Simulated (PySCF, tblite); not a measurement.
# C₃H₁₁GaSSi: geometry, infrared bands and NMR shifts

Aim: predict the infrared bands and NMR shifts of C₃H₁₁GaSSi (`C[CH2][GaH][CH2]S[SiH3]`).

Computed with tblite 0.8.0 and PySCF 2.14.0, with density-fitted response routines of our own, on a single molecule in the gas phase. Atoms are numbered from 0 throughout.

**1. Starting geometry**

17 atoms, charge 0, multiplicity 1; geometry from: force field or distance geometry start.

Bonds of the start (Å): C0–C1 1.50, C1–Ga2 2.14, Ga2–C3 2.02, C3–S4 1.81, S4–Si5 2.15, C0–H6 1.11, C0–H7 1.10, C0–H8 1.10, C1–H9 1.11, C1–H10 1.10, Ga2–H11 1.46, C3–H12 1.09, C3–H13 1.11, Si5–H14 1.47, Si5–H15 1.49, Si5–H16 1.48.

**2. Geometry optimisation with GFN2-xTB**

Job settings and geometry (Å):

```
{"job": {"kind": "relax", "xc": "GFN2-xTB", "basis": "xTB"}, "charge": 0, "multiplicity": 1}
C     -3.128900     0.133600     0.058800
C     -1.966600    -0.394500     0.845100
Ga    -0.578400     0.293000    -0.630200
C      0.908000    -0.985500    -0.147700
S      1.635300    -0.003000     1.190700
Si     3.565800     0.723000     0.596700
H     -4.109200    -0.232800     0.421700
H     -2.975300    -0.217600    -0.976600
H     -3.044300     1.227900     0.040500
H     -1.996700    -1.494600     0.988900
H     -1.883100     0.096000     1.829600
H     -0.638400     1.248300    -1.734100
H      1.488100    -0.978500    -1.065000
H      0.675900    -2.018700     0.175600
H      3.571800     1.178500    -0.799100
H      3.945000     1.810500     1.544000
H      4.524100    -0.373500     0.844500
```

On the command line:

```
> OMP_NUM_THREADS=1 python probes_run.py task.json out
```

One launch serves the whole session: the jobs run in the order shown.

**Question.** This job is followed by: GFN2-xTB harmonic vibrations, gas phase; GIAO PBE0/pcSseg-1 NMR shielding, non-relativistic, gas phase. Predict these results of the whole session: strongest single infrared mode (GFN2-xTB); zero-point energy (GFN2-xTB); ¹³C shifts against TMS (PBE0/pcSseg-1); ¹H shifts against TMS (PBE0/pcSseg-1, means over atoms taken as alike); ³³S shifts against CS2 (PBE0/pcSseg-1); ²⁹Si shifts against TMS (PBE0/pcSseg-1); shieldings of Ga (PBE0/pcSseg-1); surface potential, least and greatest.

**Answer**, as computed:

| quantity | value |
| --- | --- |
| strongest single infrared mode (GFN2-xTB) | 1580 cm⁻¹, 430 km/mol |
| zero-point energy (GFN2-xTB) | 74.8 kcal/mol |
| ¹³C shifts against TMS (PBE0/pcSseg-1) | 17.5, 13.3, 10.2 ppm |
| ¹H shifts against TMS (PBE0/pcSseg-1, means over atoms taken as alike) | 4.68, 4.60, 1.88, 1.40, 1.04 ppm |
| ³³S shifts against CS2 (PBE0/pcSseg-1) | -324 ppm |
| ²⁹Si shifts against TMS (PBE0/pcSseg-1) | -41.0 ppm |
| shieldings of Ga (PBE0/pcSseg-1) | Ga2 1482.5 ppm |
| surface potential, least and greatest | -0.60 V and 1.63 V |

In words: The optimisation took 107 steps and gained 1.313 eV; among the close pairs (by a distance rule), Ga2–S4 changed most, from 2.882 to 2.521 Å. The lowest mode is slightly imaginary (13i cm⁻¹), a soft motion within the noise of the Hessian, so the minimum is not strictly shown. The strongest single mode, at 1580 cm⁻¹, moves mainly H11. GFN2-xTB is a fitted tight-binding method: band positions and strengths are rough. Its intensities can rank the bands wrongly. At PBE0/pcSseg-1: The widest tensor belongs to Ga2: span 619 ppm, with a paramagnetic part of -1157 ppm. By nearest atom (PBE0/pcSseg-1), the HOMO sits on S4 40 %; C3 26 % and the LUMO on Ga2 21 %; S4 14 %. Spin-orbit coupling is left out, which matters for shieldings and couplings at and beside the heavy atoms.

Wall-clock with 17 atoms in the input: PBE0/pcSseg-1 NMR shielding in PySCF, 76 s, on one thread of Arm Neoverse N1. Time covers all that its run computed. The hosts were shared with other jobs, which can slow a run.
